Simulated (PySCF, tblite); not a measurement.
# C₃H₈BFSi: geometry, infrared bands and NMR shifts

What infrared bands and NMR shifts should C₃H₈BFSi (`FB[SiH2]C1CC1`) show?

The runs use tblite 0.8.0 and PySCF 2.14.0, with density-fitted response routines of our own; the level of theory stands in each step. All values are computed, except where a source is named. Atoms are numbered from 0 throughout.

### 1 The molecule as given

14 atoms, charge 0, multiplicity 1; geometry from: force field or distance geometry start.

Bonds of the start (Å): F0–B1 1.46, B1–Si2 1.93, Si2–C3 1.87, C3–C4 1.53, C4–C5 1.51, C5–C3 1.51, B1–H6 1.19, Si2–H7 1.46, Si2–H8 1.48, C3–H9 1.10, C4–H10 1.11, C4–H11 1.10, C5–H12 1.11, C5–H13 1.11.

### 2 Optimising the geometry with GFN2-xTB

The job: settings as JSON, then the geometry in Å.

```
{"job": {"kind": "relax", "xc": "GFN2-xTB", "basis": "xTB"}, "charge": 0, "multiplicity": 1}
F      1.827600    -0.877200     2.072300
B      1.903600    -0.614100     0.633900
Si     1.071900     0.914600    -0.193800
C     -0.722500     0.598900    -0.593800
C     -1.057400    -0.896400    -0.511500
C     -1.664600     0.081800     0.465300
H      2.855700    -1.117500     0.117800
H      1.271100     2.160300     0.549800
H      1.753900     1.082400    -1.497900
H     -1.213700     1.162700    -1.394600
H     -0.292300    -1.564100    -0.056600
H     -1.638500    -1.242100    -1.382100
H     -1.366300     0.012000     1.534200
H     -2.729300     0.298200     0.234600
```

Started as:

```console
$ OMP_NUM_THREADS=1 python probes_run.py task.json out
```

The driver reads the jobs from task.json and runs them one after another.

The log of the run:

```text
step      E/eV     max force
  0    -494.33361    3.606
  1    -494.68378    1.726
  2    -494.76533    2.697
  3    -494.83194    0.739
  4    -494.86834    0.480
  5    -494.91367    0.583
  6    -494.93025    0.478
  7    -494.94889    0.225
  8    -494.95646    0.210
  9    -494.96414    0.217
 10    -494.97012    0.182
 11    -494.97628    0.184
 12    -494.98222    0.223
 13    -494.98862    0.218
 14    -494.99471    0.190
 15    -494.99878    0.131
 16    -495.00102    0.110
 17    -495.00317    0.123
 18    -495.00605    0.142
 19    -495.00924    0.163
 20    -495.01179    0.132
 21    -495.01346    0.092
 22    -495.01481    0.120
 23    -495.01646    0.113
 24    -495.01822    0.095
 25    -495.01958    0.095
 26    -495.02058    0.097
 27    -495.02152    0.104
 28    -495.02250    0.086
 29    -495.02338    0.090
 30    -495.02395    0.056
 31    -495.02430    0.047
 32    -495.02461    0.049
 33    -495.02502    0.083
 34    -495.02552    0.096
 35    -495.02594    0.064
 36    -495.02617    0.029
 37    -495.02627    0.023
 38    -495.02633    0.029
 39    -495.02639    0.027
 40    -495.02645    0.019
 41    -495.02649    0.014
 42    -495.02652    0.015
 43    -495.02655    0.016
 44    -495.02659    0.015
 45    -495.02663    0.015
 46    -495.02667    0.017
 47    -495.02671    0.017
 48    -495.02675    0.017
 49    -495.02679    0.015
 50    -495.02685    0.019
 51    -495.02692    0.026
 52    -495.02703    0.042
 53    -495.02718    0.051
 54    -495.02738    0.043
 55    -495.02759    0.040
 56    -495.02776    0.040
 57    -495.02794    0.040
 58    -495.02819    0.049
 59    -495.02859    0.053
 60    -495.02903    0.054
 61    -495.02936    0.057
 62    -495.02955    0.049
 63    -495.02970    0.037
 64    -495.02983    0.038
 65    -495.02993    0.024
 66    -495.03000    0.021
 67    -495.03004    0.020
 68    -495.03009    0.024
 69    -495.03016    0.026
 70    -495.03021    0.016
 71    -495.03024    0.012
 72    -495.03026    0.012
 73    -495.03028    0.014
 74    -495.03032    0.013
 75    -495.03038    0.015
 76    -495.03043    0.017
 77    -495.03049    0.018
 78    -495.03056    0.021
 79    -495.03066    0.026
 80    -495.03078    0.027
 81    -495.03094    0.034
 82    -495.03111    0.035
 83    -495.03125    0.033
 84    -495.03138    0.033
 85    -495.03149    0.031
 86    -495.03158    0.024
 87    -495.03166    0.018
 88    -495.03171    0.018
 89    -495.03174    0.017
 90    -495.03177    0.017
 91    -495.03183    0.018
 92    -495.03192    0.018
 93    -495.03203    0.022
 94    -495.03210    0.016
 95    -495.03213    0.012
 96    -495.03215    0.009
```

Step by step: (not every step is listed)

```
step  energy from step 0 (eV)  largest force (eV/Å)
   0                   0.0000                3.6059
   1                  -0.3502                1.7264
   2                  -0.4317                2.6965
   3                  -0.4983                0.7393
   4                  -0.5347                0.4804
   5                  -0.5801                0.5831
   6                  -0.5966                0.4776
   7                  -0.6153                0.2245
   8                  -0.6228                0.2105
  16                  -0.6674                0.1103
  24                  -0.6846                0.0955
  32                  -0.6910                0.0486
  40                  -0.6928                0.0193
  48                  -0.6931                0.0171
  56                  -0.6941                0.0403
  64                  -0.6962                0.0379
  72                  -0.6966                0.0121
  80                  -0.6972                0.0273
  88                  -0.6981                0.0176
  91                  -0.6982                0.0176
  92                  -0.6983                0.0178
  93                  -0.6984                0.0220
  94                  -0.6985                0.0161
  95                  -0.6985                0.0115
  96                  -0.6985                0.0088
```

Close pairs (by a distance rule), those that changed most:

| bond | before (Å) | after (Å) | change (Å) |
| --- | --- | --- | --- |
| F0–B1 | 1.464 | 1.317 | -0.147 |
| B1–Si2 | 1.927 | 1.980 | +0.053 |
| C5–H12 | 1.112 | 1.080 | -0.032 |
| C4–H10 | 1.113 | 1.081 | -0.032 |
| C5–H13 | 1.111 | 1.081 | -0.030 |
| C3–C4 | 1.535 | 1.505 | -0.030 |
| Si2–C3 | 1.865 | 1.895 | +0.029 |
| C4–H11 | 1.102 | 1.080 | -0.022 |

The next job starts from the end point, and lists it.

### 3 Harmonic vibrations with GFN2-xTB

The job: settings as JSON, then the geometry in Å.

```
{"job": {"kind": "ir", "xc": "GFN2-xTB", "basis": "xTB"}, "charge": 0, "multiplicity": 1}
F      1.673698    -0.570545     2.112426
B      1.967465    -0.484155     0.831477
Si     1.149038     0.946812    -0.264799
C     -0.671081     0.540245    -0.598516
C     -1.130114    -0.891004    -0.672856
C     -1.530790    -0.045171     0.488863
H      2.711083    -1.323220     0.461459
H      1.163962     2.274776     0.375122
H      1.780560     1.134454    -1.582974
H     -1.184908     1.217904    -1.270143
H     -0.403280    -1.674424    -0.508850
H     -1.882024    -1.152545    -1.402964
H     -1.084637    -0.251096     1.450924
H     -2.559650     0.277496     0.558664
```

The log of the run:

```text
mode    cm-1     km/mol
  1       9.5      0.96
  2      47.5      0.20
  3     100.3      0.28
  4     222.5      0.83
  5     240.2      4.31
  6     299.8     10.03
  7     469.1     69.28
  8     578.3     29.03
  9     599.7     88.53
 10     614.2      4.39
 11     662.7      2.59
 12     731.0    165.96
 13     808.6     84.67
 14     814.5    173.92
 15     847.4      9.39
 16     956.6      0.05
 17    1001.2     18.11
 18    1022.6     22.93
 19    1069.2      0.75
 20    1072.6      1.41
 21    1074.7     44.37
 22    1111.2      0.19
 23    1159.2      0.16
 24    1238.7     21.38
 25    1265.9    166.71
 26    1343.0      6.55
 27    1454.5      0.03
 28    1492.9      0.25
 29    2179.6    477.11
 30    2194.5    233.69
 31    2560.6    147.14
 32    3032.9     28.35
 33    3066.3     17.69
 34    3077.7     22.37
 35    3080.2     24.02
 36    3093.2     73.93
```

Which atoms move in the most intense modes:

```csv
cm⁻¹,km/mol,atoms
600,88.5,"B1 36 %, H6 27 %, H8 26 %"
731,166.0,"Si2 26 %, H8 23 %, H7 19 %"
809,84.7,"H8 17 %, H7 17 %, H12 15 %, H10 15 %"
814,173.9,"H8 31 %, H7 31 %"
1266,166.7,"B1 64 %, F0 25 %"
2180,477.1,"H7 72 %, H8 25 %"
2194,233.7,"H8 72 %, H7 25 %"
2561,147.1,H6 92 %
```

### 4 Shielding tensors: PBE0/pcSseg-1

Settings changed since step 3:

```diff
@@ -1,2 +1,2 @@
-{"job": {"kind": "ir", "xc": "GFN2-xTB", "basis": "xTB"}, "charge": 0, "multiplicity": 1}
+{"job": {"kind": "nmr", "xc": "PBE0", "basis": "pcSseg-1"}, "charge": 0, "multiplicity": 1}
 F      1.673698    -0.570545     2.112426
```

With the program's defaults for keys left out, this is: GIAO PBE0/pcSseg-1 NMR shielding, non-relativistic, gas phase.

The log of the run:

```text
coarse grid: 12016 points
cycle   1  E = -532.7884043659  dE =  5.696e-01  |g| = 4.992e-01  |ddm| = 3.232e+00
cycle   2  E = -532.7372524350  dE =  5.115e-02  |g| = 7.561e-01  |ddm| = 9.014e-01
cycle   3  E = -532.8387316583  dE = -1.015e-01  |g| = 5.528e-02  |ddm| = 5.761e-01
cycle   4  E = -532.8391240081  dE = -3.923e-04  |g| = 3.194e-02  |ddm| = 6.158e-02
cycle   5  E = -532.8393460343  dE = -2.220e-04  |g| = 4.362e-03  |ddm| = 2.899e-02
cycle   6  E = -532.8393502763  dE = -4.242e-06  |g| = 1.490e-03  |ddm| = 5.994e-03
final grid: 111344 points
cycle   7  E = -532.8782580871  dE = -4.664e-05  |g| = 7.423e-03  |ddm| = 2.641e-02
cycle   8  E = -532.8782491276  dE =  8.959e-06  |g| = 9.526e-03  |ddm| = 1.505e-02
cycle   9  E = -532.8782723054  dE = -2.318e-05  |g| = 5.329e-04  |ddm| = 8.556e-03
cycle  10  E = -532.8782723736  dE = -6.814e-08  |g| = 2.115e-04  |ddm| = 7.272e-04
cycle  11  E = -532.8782723843  dE = -1.072e-08  |g| = 5.774e-05  |ddm| = 2.386e-04
cycle  12  E = -532.8782723850  dE = -7.331e-10  |g| = 1.259e-05  |ddm| = 6.565e-05
converged SCF energy = -532.8782723850

GIAO shielding tensors (ppm)
atom      isotropic    diamagn.    paramagn.     s11        s22        s33       span
  0 F       92.891     468.192    -375.301   -202.413    -74.421    555.507    757.920
  1 B       23.327     192.472    -169.145    -76.913     56.278     90.617    167.529
  2 Si     427.261     880.860    -453.599    404.547    418.016    459.220     54.673
  3 C      193.952     254.179     -60.228    165.905    184.753    231.197     65.292
  4 C      180.864     252.412     -71.547    150.366    175.713    216.514     66.147
  5 C      183.303     252.537     -69.234    154.096    177.884    217.929     63.833
  6 H       25.225      28.871      -3.646     21.908     24.829     28.938      7.030
  7 H       27.775      28.972      -1.197     24.564     25.616     33.145      8.581
  8 H       27.523      28.945      -1.422     24.118     25.397     33.053      8.935
  9 H       31.868      31.488       0.380     24.667     27.895     43.041     18.374
 10 H       31.831      32.379      -0.548     25.620     29.397     40.477     14.857
 11 H       30.977      30.552       0.425     25.148     26.471     41.312     16.164
 12 H       31.396      32.259      -0.863     24.667     28.761     40.760     16.093
 13 H       30.999      30.589       0.410     24.877     26.665     41.455     16.579
```

Wall time 15 s (1 thread of Arm Neoverse V2, shared host); peak memory 0.71 GiB.

Shifts follow as δ = σ(reference) − σ, with reference shieldings (ppm) from runs at the same level and on the same kind of geometry: ¹H TMS 31.72, ¹³C TMS 186.9, ²⁹Si TMS 349.2, ¹⁹F CFCl3 170.9, ¹¹B BF3·OEt2 100.1. The references are single molecules in the gas phase, so shifts against H2O, NH3, PH3, H3PO4 or CFCl3 are not on the usual liquid scales and can be off by tens of ppm. Atoms listed in one row are averaged.

```csv
atoms,environment,σ (ppm),δ (ppm),δ scaled to CDCl3
"C4, C5",three-membered-ring carbon,182.1,4.8,2.8
C3,three-membered-ring carbon,194.0,-7.0,-8.8
H6,"hydrogen on a boron bonded to F, Si",25.23,6.49,–
"H7, H8","hydrogen on a silicon bonded to C, B",27.65,4.07,–
"H11, H13",hydrogen on a three-membered-ring carbon,30.99,0.73,0.79
"H10, H12",hydrogen on a three-membered-ring carbon,31.61,0.10,0.20
H9,hydrogen on a three-membered-ring carbon,31.87,-0.15,-0.04
F0,fluorine bonded to B,92.9,78.1,–
B1,"boron bonded to F, Si, H",23.3,76.7,–
Si2,"silicon bonded to C, B, 2 H",427.3,-78.1,–
```

The scaled column applies a straight-line fit of computed shieldings to shifts measured in CDCl3, and one for carbons that bear F (root-mean-square error 0.16 ppm for H, 1.9 ppm for C).

The run also stored atomic charges by several schemes (e):

```
 atoms  Mulliken    IAO  Hirshfeld  ESP fit
    F0     -0.27  -0.28      -0.11    -0.26
    B1      0.24   0.17       0.17     0.57
   Si2      0.49   0.57       0.26     0.01
    C3     -0.53  -0.40      -0.13    -0.21
C4, C5     -0.22  -0.28      -0.09    -0.31
```

Mayer bond orders: F0–B1 1.14, B1–Si2 0.93, Si2–C3 0.88, C3–C4 0.95, C4–C5 0.97, C5–C3 0.95.

Ring of atoms C3, C4, C5: NICS(0) -45.1, NICS(1) -8.6, NICS(1)zz -24.9 ppm (means of both faces).

In rings of three or four atoms NICS is ruled by the nearby σ bonds, so it says little on aromaticity.

### 5 Results

| quantity | value |
| --- | --- |
| strongest single infrared mode (GFN2-xTB) | 2180 cm⁻¹, 477 km/mol |
| zero-point energy (GFN2-xTB) | 63.7 kcal/mol |
| ¹³C shifts against TMS (PBE0/pcSseg-1, means over atoms taken as alike) | 4.8, -7.0 ppm |
| ¹H shifts against TMS (PBE0/pcSseg-1, means over atoms taken as alike) | 6.49, 4.07, 0.73, 0.10, -0.15 ppm |
| ¹⁹F shifts against CFCl3 (PBE0/pcSseg-1) | 78.1 ppm |
| ¹¹B shifts against BF3·OEt2 (PBE0/pcSseg-1) | 76.7 ppm |
| ²⁹Si shifts against TMS (PBE0/pcSseg-1) | -78.1 ppm |

What this shows: Over 96 steps the energy fell by 0.699 eV; of the close pairs, F0–B1 changed most, 1.464 to 1.317 Å. All 36 modes are real, so the xTB geometry is a minimum. The strongest single mode, at 2180 cm⁻¹, moves mainly H7. GFN2-xTB is a fitted tight-binding method: band positions and strengths are rough. Its intensities can rank the bands wrongly. At PBE0/pcSseg-1: The widest tensor belongs to F0: span 758 ppm, with a paramagnetic part of -375 ppm.
